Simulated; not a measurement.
# CrTe3: from a guess to a relaxed structure, part 3 of 3

Aim: relax a trial structure of CrTe3 and see where it ends.

DFT PBE, scalar-relativistic, plane waves, PAW. Earlier steps stand in the parts before.

## Step 5: Relaxation on the finer mesh

The end of the coarse run is made exact in the group found at a tolerance of 0.06 Å and reduced to its primitive cell.

Input file input.yaml:

```yaml
crystal:
  lattice:
    - [6.5180054402, 0.0, 0.0]
    - [-3.2590027201, 5.6447582932, 0.0]
    - [0.0, 0.0, 3.1185002081]
  atoms:
    - { symbol: Cr, position: [0.0, 0.0, 0.0], spin: 4.8 }
    - { symbol: Te, position: [0.5, 0.0, 0.5] }
    - { symbol: Te, position: [0.0, 0.5, 0.5] }
    - { symbol: Te, position: [0.5, 0.5, 0.5] }
basis:
  ecutwfc: 420
kpoints:
  mp_grid: { grid: [12, 12, 14] }
hamiltonian:
  xc: pbe
scf:
  occupations: { method: gaussian, width: 0.1 }
output:
  forces: true
  stress: true
  eigenvalues: true
  populations: true
magnetization:
  spin_polarized: true
relax:
  adjacent_minimum: "off"
  f_tol: 0.01
  max_steps: 80
  cell: { stress_tol: 0.05 }
```

The run is started by

```console
$ dft run input.yaml --threads 1 --pin off --max-ram 2560MiB --backend cpu --events-out ev --progress --plain --runs-dir out
```

Output:

```text
Warning: RAYON_NUM_THREADS=1 ignored (pool sized by the plan → 1); use --threads N
Engine: dft, aarch64-unknown-linux-gnu
Pseudopotentials: kind: paw
Pseudopotential: Cr, paw, valence charge 14, recommended cutoff 420 eV (normal), Cr.paw
Pseudopotential: Te, paw, valence charge 16, recommended cutoff 420 eV (normal), Te.paw
Functional definition: PBE
  parameter kappa = 0.804
  parameter beta = 0.06672455060314922
  exchange = pbe_x(kappa = kappa, mu = beta*pi^2/3)
  correlation = pbe_c(beta = beta)
Crystal: 4 atoms, lattice volume = 114.738 Å³
Basis set: ecut = 420 eV, 2219 PW (Γ), exchange–correlation on 90×90×48 points (8 copies of the dense FFT grid, shifted against one another)
Bands: 41, of which v1, the nominal top of the filled ones, is band 31 counted from 1 (30 counted from 0)
Symmetry: 24 space group operations
Space group: P6/mmm (ITA 191), of the structure as read, at distance tolerance 4.9e-5 Å
Magnetic group: BNS 191.233 (UNI 1463), of the structure as read, at distance tolerance 4.9e-5 Å
k-points: 152 of 2016
Non-local potential: Cr, projectors of the file, l = 0: 3, l = 1: 2, l = 2: 3, l = 3: 1
Non-local potential: Te, projectors of the file, l = 0: 2, l = 1: 2, l = 2: 2, l = 3: 2
PAW form: soft (Blöchl's): semilocal exchange-correlation on the pseudo side does not see the compensation charge
PAW one-centre angular grid: Cr, 590 points (default); XC on 64 Gauss nodes
PAW one-centre angular grid: Te, 590 points (default); XC on 64 Gauss nodes
Initial density: superposition of atomic densities (chi_scale 0.1, normalization cell)
Starting moments: Σ|m| = 4.8 μB on 1 of 4 sites
Initial wavefunctions: pseudopotential atomic-orbital guess
Functional: x = pbe(κ = 0.804, μ = 0.2195149727645171), c = pbe(β = 0.06672455060314922)
iter 1 solved again at ethr=6.88e-4 eV; its pass at ethr=3.10e-3 eV (dr2=4.27e-1 eV) is discarded
SCF iter   1: F=—  HF=-24315.154108 eV  |F-HF|=—  |Δ(HF+E_count)|=         —  Δρ=9.08e-3 (↑9.08e-3 ↓6.78e-3)  dr2=4.34e-1  dr2_m=8.55e-3  M=4.742 μB ∫|m|=4.907 μB  β_m=0.30  ethr=6.88e-4  ⟨swp⟩=1.0  Hψ=67907  notcnv=0
Mixer restart at iter 1: flushing history
preconditioner: auto → Kerker (q_TF=auto, 2.462 Å⁻¹)  [metal: Δε(μ)=0.003 eV  Ē_g=8.117 eV  σ=0.100 eV  W_gap=0.02  n_scr=32 (ndim 8)  ℏωp=17.0 eV  f_vac=0.000  D(μ)=2.51/eV (n_scr^D=12)]
spin=Collinear: Kerker preconditioning applied to the charge; magnetization (m = ρ↑ − ρ↓) channel mixes plain (no charge-response kernel on spin).
SCF iter   2: F=—  HF=-24315.185508 eV  |F-HF|=—  |Δ(HF+E_count)|=   3.14e-2  Δρ=5.47e-3 (↑5.06e-3 ↓5.47e-3)  dr2=2.08e-1  dr2_m=3.92e-3  M=4.753 μB ∫|m|=4.944 μB  β_m=0.54  ethr=6.88e-4  ⟨swp⟩=2.0  Hψ=15921  notcnv=0
SCF iter   3: F=—  HF=-24315.184536 eV  |F-HF|=—  |Δ(HF+E_count)|=         —  Δρ=2.46e-3 (↑2.09e-3 ↓2.46e-3)  dr2=3.42e-2  dr2_m=1.13e-3  M=4.758 μB ∫|m|=5.011 μB  β_m=0.54  ethr=3.35e-4  ⟨swp⟩=2.0  Hψ=16695  notcnv=0  defer=169
Mixer restart at iter 3: flushing history
SCF iter   4: F=—  HF=-24315.183059 eV  |F-HF|=—  |Δ(HF+E_count)|=   1.48e-3  Δρ=2.34e-3 (↑2.34e-3 ↓1.64e-3)  dr2=9.90e-3  dr2_m=1.91e-3  M=4.770 μB ∫|m|=5.040 μB  β_m=0.74  ethr=5.52e-5  ⟨swp⟩=1.5  Hψ=13201  notcnv=0  defer=226
SCF iter   5: F=—  HF=-24315.186422 eV  |F-HF|=—  |Δ(HF+E_count)|=   3.36e-3  Δρ=7.01e-4 (↑7.01e-4 ↓5.61e-4)  dr2=1.92e-3  dr2_m=7.38e-5  M=4.771 μB ∫|m|=5.057 μB  β_m=0.73  ethr=1.60e-5  ⟨swp⟩=2.0  Hψ=23614  notcnv=0  defer=282
SCF iter   6: F=—  HF=-24315.186880 eV  |F-HF|=—  |Δ(HF+E_count)|=   4.58e-4  Δρ=5.92e-4 (↑5.92e-4 ↓2.15e-4)  dr2=9.36e-4  dr2_m=5.84e-5  M=4.780 μB ∫|m|=5.072 μB  β_m=0.84  ethr=3.10e-6  ⟨swp⟩=2.0  Hψ=20735  notcnv=0  defer=289
SCF iter   7: F=—  HF=-24315.186990 eV  |F-HF|=—  |Δ(HF+E_count)|=   1.10e-4  Δρ=1.05e-4 (↑1.05e-4 ↓7.66e-5)  dr2=4.20e-5  dr2_m=1.65e-6  M=4.777 μB ∫|m|=5.070 μB  β_m=0.92  ethr=1.51e-6  ⟨swp⟩=1.9  Hψ=14737  notcnv=0  defer=289
SCF iter   8: F=—  HF=-24315.187003 eV  |F-HF|=—  |Δ(HF+E_count)|=   1.29e-5  Δρ=3.48e-5 (↑3.48e-5 ↓3.00e-5)  dr2=9.46e-6  dr2_m=7.43e-8  M=4.778 μB ∫|m|=5.072 μB  β_m=0.93  ethr=6.77e-8  ⟨swp⟩=2.0  Hψ=17895  notcnv=0  defer=289
SCF iter   9: F=—  HF=-24315.187005 eV  |F-HF|=—  |Δ(HF+E_count)|=   1.73e-6  Δρ=2.24e-5 (↑2.24e-5 ↓8.93e-6)  dr2=1.73e-6  dr2_m=9.06e-8  M=4.778 μB ∫|m|=5.072 μB  β_m=0.96  ethr=1.53e-8  ⟨swp⟩=2.8  Hψ=20468  notcnv=0  defer=289
SCF iter  10: F=—  HF=-24315.187005 eV  |F-HF|=—  |Δ(HF+E_count)|=   4.88e-8  Δρ=2.20e-6 (↑2.20e-6 ↓2.05e-6)  dr2=3.76e-8  dr2_m=1.86e-10  M=4.778 μB ∫|m|=5.072 μB  β_m=0.98  ethr=2.78e-9  ⟨swp⟩=2.0  Hψ=15007  notcnv=0  defer=289
iter 11 did not close the SCF: its close was put off until two iterations running show no level that it waits for move by more than its bar (scf_convergence_deferred on its scf_iter line)
SCF iter  11: F=-24315.187005 eV  HF=-24315.187005 eV  |F-HF|=1.46e-9  |Δ(HF+E_count)|=   1.67e-8  Δρ=6.11e-7 (↑6.11e-7 ↓6.01e-7)  dr2=1.75e-9  dr2_m=5.97e-11  M=4.778 μB ∫|m|=5.072 μB  β_m=0.99  ethr=6.06e-11  ⟨swp⟩=5.1  Hψ=45933  notcnv=0
iter 12 did not close the SCF: its close was put off until two iterations running show no level that it waits for move by more than its bar (scf_convergence_deferred on its scf_iter line)
SCF iter  12: F=-24315.187005 eV  HF=-24315.187005 eV  |F-HF|=4.37e-11  |Δ(HF+E_count)|=   1.81e-9  Δρ=1.58e-7 (↑1.20e-7 ↓1.58e-7)  dr2=1.37e-10  dr2_m=1.99e-12  M=4.778 μB ∫|m|=5.072 μB  β_m=0.99  ethr=2.82e-12  ⟨swp⟩=1.0  Hψ=29210  notcnv=0
SCF iter  13: F=-24315.187005 eV  HF=-24315.187005 eV  |F-HF|=1.38e-10  |Δ(HF+E_count)|=  1.09e-10  Δρ=2.39e-7 (↑2.39e-7 ↓5.81e-8)  dr2=1.30e-10  dr2_m=1.17e-11  M=4.778 μB ∫|m|=5.072 μB  ethr=1.00e-12  ⟨swp⟩=1.0  Hψ=30271  notcnv=0
SCF 1 converged in 13 iterations: F = -24315.187005 eV  dr2 = 1.30e-10
relax step   1: F+E_penalty+E_count = -24315.18700475 eV  Δ(F+E_penalty+E_count) = +0.000e0 eV  max|allowed force component| = 1.052e-29 eV/Å  Δτ_max = 0.0000 Å  P = +0.083 GPa  Ω = 114.738 Å³  (13 SCF iters, dr2 threshold 1.00e-7 eV, accepted)
[... 16 lines left out ...]
relax step   2: F+E_penalty+E_count = -24315.22937547 eV  Δ(F+E_penalty+E_count) = -4.237e-2 eV  max|allowed force component| = 2.222e-29 eV/Å  Δτ_max = 0.0000 Å  P = -0.216 GPa  Ω = 114.891 Å³  energy of the carried Pulay correction = +2.986e-5 eV  (8 SCF iters, dr2 threshold 4.00e-7 eV, accepted)
[... 11 lines left out ...]
relax step   3: F+E_penalty+E_count = -24315.23049258 eV  Δ(F+E_penalty+E_count) = -1.117e-3 eV  max|allowed force component| = 1.788e-29 eV/Å  Δτ_max = 0.0000 Å  P = -0.003 GPa  Ω = 114.377 Å³  energy of the carried Pulay correction = +1.273e-4 eV  (6 SCF iters, dr2 threshold 4.00e-7 eV, accepted)
[... 9 lines left out ...]
relax step   4: F+E_penalty+E_count = -24315.23056509 eV  Δ(F+E_penalty+E_count) = -7.252e-5 eV  max|allowed force component| = 1.236e-29 eV/Å  Δτ_max = 0.0000 Å  P = +0.005 GPa  Ω = 114.361 Å³  energy of the carried Pulay correction = +1.284e-4 eV  (4 SCF iters, dr2 threshold 2.93e-8 eV, accepted)
[... 12 lines left out ...]
relax step   5: F+E_penalty+E_count = -24315.23049839 eV  Δ(F+E_penalty+E_count) = +6.671e-5 eV  max|allowed force component| = 2.892e-30 eV/Å  Δτ_max = 0.0000 Å  P = +0.005 GPa  Ω = 114.361 Å³  stress off target by 7.86e-3 GPa  SCF on the basis re-selected at this cell (its energy is not comparable with the rows above)  (8 SCF iters)
basis re-selected at this cell: Δ(F+E_penalty+E_count) = +6.671e-5 eV, ΔP = +0.000 GPa vs the last step (what re-selecting the basis moved, of the pressure what is left beyond the Pulay correction that the steps carried, after the strain that the cell walked since its last selection, with what the two solves' SCF thresholds leave and, on support functions, any second-order correction that the steps lacked; it is no measure of the basis error at this ecutwfc). This SCF's stress stands 7.86e-3 GPa from its target on what of the cell is left free (relax.cell.stress_tol is 5.00e-2 GPa) and its largest allowed force component is 2.89e-30 eV/Å (relax.f_tol is 1.00e-2 eV/Å): within both
SCF converged after 8 iterations
Magnetization: 4.7802 μB (33.3901 up, 28.6099 down)
Absolute magnetization: 5.0557 μB (∫|ρ↑−ρ↓|, with the PAW one-centre terms)
Spin contamination: 0.2075 ħ² per cell (⟨S²⟩ above its minimum at these occupations)
Per-site moments (μB) at R_I (Å): [(4.3907063908830635, 1.3214328083395495), (-0.020676597556390754, 1.3214328083395495), (-0.020676597556389224, 1.3214328083395495), (-0.020676597556389897, 1.3214328083395495)]
Free energy (F): -24315.230498 eV
Harris-Foulkes:  -24315.230498 eV  (|F-HF|=7.28e-12)
Internal energy: -24315.220082 eV  (E = F + TS)
E sigma→0 (E₀):  -24315.225290 eV
Entropy (-TS):   -0.010417 eV (-2.604 meV/atom)
Fermi energy:    10.288597 eV
--- Per-component energies (eV) ---
  E_band       = -991.678377
  E_kinetic    = 882.360809
  E_local      = -5130.173888  (includes V_loc(G=0)·N_el)
  E_nonlocal   = -842.837132
  E_hartree    = 2986.536675
  E_xc         = -508.811634
  E_vxc        = -485.323863  (∫ρ·V_xc dr)
  E_paw        = -15188.463436  (= ΣΔE_a)
  E_vpaw       = -1388.777511  (= ΣTr[D̂ρ^β])
  E_aug_tail   = -0.000150  (compensation charges beyond the density's cutoff)
  E_ewald      = -6513.831327
  E_smearing   = -0.010417  (= −TS)
  E_closure    = -0.000000  (closes the sum)
  Σ components = -24315.230498   (vs F -24315.230498, Δ=0.00e0)
--- Forces (eV/Å), atoms counted from 1 ---
  atom   1  Cr     0.00000000     0.00000000     0.00000000
  atom   2  Te     0.00000000     0.00000000     0.00000000
  atom   3  Te    -0.00000000     0.00000000     0.00000000
  atom   4  Te    -0.00000000     0.00000000     0.00000000
  max |Σ_I F_I| component: 9.47e-30 eV/Å
--- Stress (GPa, compression-positive) ---
        0.007860       0.000000       0.000000
        0.000000       0.007860       0.000000
        0.000000       0.000000      -0.000752
  P = ⅓ Tr σ = 0.0050 GPa (0.050 kbar)
--- Band table (eV; the first three rows and the last of 304) ---
  k-point 0 ↑: bands = ["-62.0588", "-33.4843", "-33.4600", "-33.4600", "-27.2352", "-27.2089", "-27.2089", "-27.1875", "-27.1716", "-27.1716", "-27.1672", "-27.1672", "-27.1574", "-27.1448", "-27.1448", "-27.1321", "-27.1321", "-27.1308", "-27.1261", "-3.4923", "-1.0000", "-1.0000", "3.6658", "5.1332", "5.1332", "7.3687", "9.2321", "9.2756", "9.2756", "9.6451", "9.6451", "10.7973", "11.2349", "11.7504", "11.7504", "13.2022", "13.2022", "16.2504", "16.6156", "16.6164", "16.6164"]
[... 3 lines left out ...]
--- Relaxed structure (4 steps of the walk, 4 accepted, 1 SCFs on fresh bases) ---
  F+E_penalty+E_count = -24315.23049839 eV   max|allowed force component| = 2.892e-30 eV/Å   (the final SCF, on the basis selected at the relaxed cell)
  cell:  # Å, volume = 114.3605 Å³
    - [6.420401264656687, 0.0, 0.0]
    - [-3.2102006323283434, 5.560230597682428, 0.0]
    - [0.0, 0.0, 3.2034734747625437]
  atoms:
    - { symbol: Cr, position: [-3.764903163842463e-36, -1.0662159057280785e-36, 0.0] }
    - { symbol: Te, position: [0.5, -1.528242798210245e-35, 0.49999999999999994] }
    - { symbol: Te, position: [0.0, 0.5, 0.49999999999999994] }
    - { symbol: Te, position: [0.5, 0.5, 0.49999999999999994] }
--- Löwdin populations: 4 sites ---
  site symbol       q [e]    m [muB]
     0     Cr     13.6172     4.7982
     1     Te     16.0414    -0.0280
     2     Te     16.0414    -0.0280
     3     Te     16.0414    -0.0280
  spilling = 0.004171 (of n_electrons = 62.000000)
```

Run time: 6.4 min. Hardware: 1 thread of Arm Neoverse V2, shared host; peak memory 1.1 GiB.

Relaxation path:

| step | energy from step 1 (eV/cell) | largest force component (eV/Å) | pressure (GPa) | volume (Å³) |
| --- | --- | --- | --- | --- |
| 1 | 0.0000 | 0.0000 | 0.08 | 114.74 |
| 2 | -0.0424 | 0.0000 | -0.22 | 114.89 |
| 3 | -0.0435 | 0.0000 | 0.00 | 114.38 |
| 4 | -0.0436 | 0.0000 | 0.00 | 114.36 |
| 5 | -0.0435 | 0.0000 | 0.00 | 114.36 |

Step 1 is the start. Step 5 repeats the geometry before it on a plane-wave basis chosen anew for that cell, so its energy need not be comparable with the rows above.

|  | before | after | change |
| --- | --- | --- | --- |
| a (Å) | 6.518 | 6.420 | -1.5 % |
| b (Å) | 6.518 | 6.420 | -1.5 % |
| c (Å) | 3.119 | 3.203 | +2.7 % |
| volume (Å³/atom) | 28.68 | 28.59 | -0.3 % |
| shortest distance (Å) | 3.119 | 3.203 | +2.7 % |
| space group (0.01 Å) | P6/mmm | P6/mmm | same |

The run keeps the 24 symmetry operations of the start, so it could not have lowered the symmetry.

Per atom:

| atom | moment in the atom's sphere (μB) | Löwdin electrons |
| --- | --- | --- |
| Cr1 | 4.39 | 13.62 |
| Te2 | -0.02 | 16.04 |
| Te3 | -0.02 | 16.04 |
| Te4 | -0.02 | 16.04 |

The Löwdin counts miss 0.26 of the 62 electrons, which the atomic orbitals do not span, so they are no charges.

## Step 6: What came out

This closing draws on all 3 parts. Changes of volume or cell count from the first structure of part 1.

```
                              quantity                                                                       value
symmetry at the end (tolerance 0.05 Å)                                                space group P6/mmm (No. 191)
                     conventional cell  a = 6.420 Å, b = 6.420 Å, c = 3.203 Å, α = 90.00°, β = 90.00°, γ = 120.00°
                                volume                                                               28.59 Å³/atom
              energy over the elements                                                               +0.60 eV/atom
                       gap on the mesh                                                                none (metal)
                          total moment                                                                4.78 μB/cell
```

What this shows: The space group P6/mmm (No. 191) is kept, and the volume per atom shrinks by 17.4 % from the first guess. The formation energy is positive, so the separate elements lie lower. No finished test with a distortion of lower symmetry is shown, so the end may be a saddle point. Spin-orbit coupling is left out for Te. Other magnetic orders were not searched.
